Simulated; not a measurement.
# F on a two-dimensional sheet of SnGe of the honeycomb type: a line through a two-coordinate scan, part 2 of 2

How does the energy of F on a two-dimensional sheet of SnGe of the honeycomb type (2 atoms of substrate and one adsorbate in a 1 × 1 cell) vary with position of F3 along the second surface vector, from above Ge1, at position of F3 along the first surface vector, from above Ge1 = 0.000?

DFT PBE+D3(BJ), scalar-relativistic, plane waves, PAW. Earlier steps stand in the parts before.

### Step 6. The run at (0/9, 6/9) of the map's two axes

The input, input.yaml:

```yaml
crystal:
  lattice:
    - [4.33840657, 0.0, 0.0]
    - [-2.169203285, 3.7571703016, 0.0]
    - [0.0, 0.0, 18.077093688]
  atoms:
    - { symbol: Ge, position: [0.3333333333, 0.6666666667, 0.2642622631] }
    - { symbol: Sn, position: [0.6666666667, 0.3333333333, 0.2212745073] }
    - { symbol: F, position: [0.3333333333, 1.3333333333, 0.4025588302], spin: 1.0 }
basis:
  ecutwfc: 420
kpoints:
  mp_grid: { grid: [6, 6, 1] }
hamiltonian:
  xc: pbe
  pseudopotentials: { kind: paw, paw: { folder: soft_1 } }
  dispersion: d3bj
scf:
  occupations: { method: gaussian, width: 0.05 }
output:
  forces: true
  eigenvalues: true
  populations: true
  write_density: true
  write_potential: true
  elf: true
  volumetric_format: npy
magnetization:
  spin_polarized: true
efield:
  axis: 3
  dipole_correction: true
  ramp_width: 0.04
```

Launch:

```bash
$ dft run input.yaml --threads 1 --pin off --max-ram 3072MiB --backend cpu --events-out ev --progress --plain --runs-dir out
```

Standard output, cut to the lines that bear on the results:

```text
Warning: RAYON_NUM_THREADS=1 ignored (pool sized by the plan → 1); use --threads N
[...]
Pseudopotentials: kind: paw
Pseudopotential: Ge, paw, valence charge 14, recommended cutoff 420 eV (normal), <dir>
Pseudopotential: Sn, paw, valence charge 14, recommended cutoff 420 eV (normal), <dir>
Pseudopotential: F, paw, valence charge 7, recommended cutoff 420 eV (normal), <dir>
Functional definition: PBE
[...]
Crystal: 3 atoms, lattice volume = 294.659 Å³
Basis set: ecut = 420 eV, 5779 PW (Γ), exchange–correlation on 60×60×250 points (8 copies of the dense FFT grid, shifted against one another)
Bands: 22, of which v1, the nominal top of the filled ones, is band 18 counted from 1 (17 counted from 0)
Symmetry: 1 space group operations
k-points: 20 of 36 (time reversal used)
[...]
Starting moments: Σ|m| = 1 μB on 1 of 3 sites
[...]
WARN: The output density's exchange-correlation potential varies sharply where the density is thin. Do not read a vacuum level from v_tot or v_xc, or from such a field of the output density. On a cell that repeats whose density bears no net charge and no dipole along the vacuum's axis use [...]
Absolute magnetization: 0.9178 μB (∫|ρ↑−ρ↓|, with the PAW one-centre terms)
Spin contamination: 0.0136 ħ² per cell (⟨S²⟩ above its minimum at these occupations)
Per-site moments (μB) at R_I (Å): [(0.05870352456586078, 1.0818042306735303), (0.06383603946866002, 1.0818042306735303), (0.5377041188586776, 1.191354557424015)]
Free energy (F): -11124.400848 eV
[...]
E sigma→0 (E₀):  -11124.399291 eV
Entropy (-TS):   -0.003114 eV (-1.038 meV/atom)
Fermi energy:    -4.203775 eV
Dipole field:    D = -0.288947 V/Å  (p = -0.470518 e·Å, saw-weighted, corrected)
Work function:   Φ+ = 9.6484 eV   Φ− = 4.4251 eV
Levels:          The Fermi level and band energies are counted from a zero that moves with the ramp; work functions are not
[...]
--- Forces (eV/Å), atoms counted from 1 ---
  atom   1  Ge     0.13371472    -0.38227772     1.28475855
  atom   2  Sn    -0.02708043     0.02125530     0.23476412
  atom   3  F     -0.10663078     0.36102182    -1.51952872
[...]
--- Band table (eV; the first three rows and the last of 40) ---
[... band rows left out ...]
[...]
--- Löwdin populations: 3 sites ---
  site symbol       q [e]    m [muB]
     0     Ge     13.9359     0.0810
     1     Sn     13.6408     0.2259
     2      F      7.3181     0.5566
  spilling = 0.003004 (of n_electrons = 35.000000)
```

Run time: 72 s. Hardware: 1 thread of Arm Neoverse V2, shared host; peak memory 0.56 GiB.

From the log: work function 9.65 eV (top face), 4.43 eV (bottom face); dipole along +c -0.471 e·Å per cell.

Per atom:

| atom | moment in the atom's sphere (μB) | Löwdin electrons |
| --- | --- | --- |
| Ge1 | 0.06 | 13.94 |
| Sn2 | 0.06 | 13.64 |
| F3 | 0.54 | 7.32 |

Density in a lattice plane of the grid's cell (edges 4.34 and 18.08 Å, at 0.333 of the third edge), which holds Sn and F.

Ten even steps from '0' (0.00 e/Å³) to '9' (12.36 e/Å³):
```
000000
000000
000000
000000
000000
000000
000000
000000
000000
000000
000000
009000
000000
000000
000030
000051
000000
000000
000000
000000
```
Columns run along the first of these edges and rows up along the second, over one cell in 6 and 20 even steps from the bottom left corner. Atoms in the plane (fractional): Sn at (0.67, 0.22), F at (0.33, 0.40).

ELF in the same plane.

Ten even steps from ' ' (0.00) to '@' (0.80):
```
            
            
            
            
            
            
            
            
            
            
  ==##++..  
::@@##@@::  
  ::++::    
====--::::--
##++**--  --
++--**--  --
==..==##++**
..  ..==**==
        ..  
            
```
Columns run along the first of these edges and rows up along the second, over one cell in 6 and 20 even steps from the bottom left corner. Atoms in the plane (fractional): Sn at (0.67, 0.22), F at (0.33, 0.40).

Both are smooth fields of the valence electrons: close to the nuclei they are not physical.

Spin density (up less down) in a lattice plane of the grid's cell (edges 4.34 and 18.08 Å, at 0.333 of the third edge), which holds Sn and F.

Values in e/Å³, 12 rows by 6 columns:
```
0.00 0.00 0.00 0.00 0.00 0.00
0.00 0.00 0.00 0.00 0.00 0.00
0.00 0.00 0.00 0.00 0.00 0.00
0.00 0.00 0.00 0.00 0.00 0.00
0.00 0.00 0.00 0.00 0.00 0.00
0.00 0.00 0.00 0.00 0.00 0.00
0.00 0.05 1.44 0.01 0.00 0.00
0.00 0.00 0.00 0.00 0.00 0.00
0.00 0.01 0.01 0.01 0.00 0.00
0.01 0.00 0.00 0.02 0.03 0.02
0.00 0.00 0.00 0.00 0.00 0.00
0.00 0.00 0.00 0.00 0.00 0.00
```
Columns run along the first of these edges and rows up along the second, over one cell in 6 and 12 even steps from the bottom left corner. Atoms in the plane (fractional): Sn at (0.67, 0.22), F at (0.33, 0.40).

The highest ELF values outside the cores: 0.85 beside F, off the lines to its neighbours, 0.6 Å from F; 0.72 beside Ge, off the lines to its neighbours, 1.3 Å from Ge; 0.70 on the Ge–Sn line, 1.2 Å from Ge.

### Step 7. The run at (0/9, 8/9) of the map's two axes

input.yaml: that of step 6 with these lines changed.

```diff
@@ -8,3 +8,3 @@
     - { symbol: Sn, position: [0.6666666667, 0.3333333333, 0.2212745073] }
-    - { symbol: F, position: [0.3333333333, 1.3333333333, 0.4025588302], spin: 1.0 }
+    - { symbol: F, position: [0.3333333333, 1.5555555556, 0.4025588302], spin: 1.0 }
 basis:
@@ -23,6 +23,2 @@
   populations: true
-  write_density: true
-  write_potential: true
-  elf: true
-  volumetric_format: npy
 magnetization:
```

Launch:

```bash
$ dft run input.yaml --threads 1 --pin off --max-ram 3072MiB --backend cpu --events-out ev --progress --plain --runs-dir out
```

Standard output, cut to the lines that bear on the results:

```text
Warning: RAYON_NUM_THREADS=1 ignored (pool sized by the plan → 1); use --threads N
[...]
Pseudopotentials: kind: paw
Pseudopotential: Ge, paw, valence charge 14, recommended cutoff 420 eV (normal), <dir>
Pseudopotential: Sn, paw, valence charge 14, recommended cutoff 420 eV (normal), <dir>
Pseudopotential: F, paw, valence charge 7, recommended cutoff 420 eV (normal), <dir>
Functional definition: PBE
[...]
Crystal: 3 atoms, lattice volume = 294.659 Å³
Basis set: ecut = 420 eV, 5779 PW (Γ), exchange–correlation on 60×60×250 points (8 copies of the dense FFT grid, shifted against one another)
Bands: 22, of which v1, the nominal top of the filled ones, is band 18 counted from 1 (17 counted from 0)
Symmetry: 1 space group operations
k-points: 20 of 36 (time reversal used)
[...]
Starting moments: Σ|m| = 1 μB on 1 of 3 sites
[...]
WARN: the starting moments were not kept: the SCF closed with an absolute magnetisation of 4.5e-6 μB, where they sum to 1 μB in size (1 site). That is at most 0.1 of that sum. Measured as dr2_m measures the in/out step, that magnetisation stands 2.3e-11 eV from none, at or under the [...]
Spin contamination: 0.0000 ħ² per cell (⟨S²⟩ above its minimum at these occupations)
Per-site moments (μB) at R_I (Å): [(1.5219152373180222e-7, 1.0502453778158458), (7.26014081305853e-8, 1.0818042306735303), (-1.8298623166858345e-6, 1.0502453778158458)]
Free energy (F): -11124.841800 eV
[...]
E sigma→0 (E₀):  -11124.841041 eV
Entropy (-TS):   -0.001518 eV (-0.506 meV/atom)
Fermi energy:    -4.335611 eV
Dipole field:    D = -0.313620 V/Å  (p = -0.510695 e·Å, saw-weighted, corrected)
Work function:   Φ+ = 10.0429 eV   Φ− = 4.3737 eV
Levels:          The Fermi level and band energies are counted from a zero that moves with the ramp; work functions are not
[...]
--- Forces (eV/Å), atoms counted from 1 ---
  atom   1  Ge     0.16815414    -0.34993332     2.56540218
  atom   2  Sn     0.00966436     0.01114110     0.09588891
  atom   3  F     -0.17782007     0.33879214    -2.66131766
[...]
--- Band table (eV; the first three rows and the last of 40) ---
[... band rows left out ...]
[...]
--- Löwdin populations: 3 sites ---
  site symbol       q [e]    m [muB]
     0     Ge     13.8834     0.0000
     1     Sn     13.6526     0.0000
     2      F      7.3531    -0.0000
  spilling = 0.003167 (of n_electrons = 35.000000)
```

Run time: 47 s. Hardware: 1 thread of Arm Neoverse V2, shared host; peak memory 0.55 GiB.

This gives work function 10.04 eV (top face), 4.37 eV (bottom face); dipole along +c -0.511 e·Å per cell.

### Step 8. Results

What follows sums up all 2 parts.

```
position of F3 along the second surface vector, from above Ge1  step  energy (eV)  slope (eV per unit fraction)  magnetic moment (μB per cell)  work function of the top face (eV)  dipole moment (e·Å)
                                                         0.000     3         0.00                          0.00                           0.00                                9.99               −0.508
                                                         0.111     –         0.10                          1.66                           0.00                               10.04               −0.511
                                                         0.222     4         0.33                          2.04                           0.84                                9.76               −0.479
                                                         0.333     –         0.54                          1.59                           0.87                                9.65               −0.470
                                                         0.444     5         0.66                          0.58                           0.85                                9.59               −0.465
                                                         0.556     –         0.66                         −0.58                           0.85                                9.59               −0.465
                                                         0.667     6         0.54                         −1.59                           0.87                                9.65               −0.470
                                                         0.778     –         0.33                         −2.04                           0.84                                9.76               −0.479
                                                         0.889     7         0.10                         −1.66                           0.00                               10.04               −0.511
```

Energies count from the lowest point of the line. Rows without a step come from runs not printed here or follow by symmetry. Slopes come from the forces (and the stress, where the cell changes), not from differences of energies.

In words: Of the points computed the energy is lowest at 0.000. The highest point computed, at 0.444, lies 0.66 eV above the lowest. This is one cut through a surface in two coordinates; it holds the lowest point sampled, which need not be a minimum. The host is rigid and the atom is kept to this plane, so wells and barriers of the map are not those of diffusion.
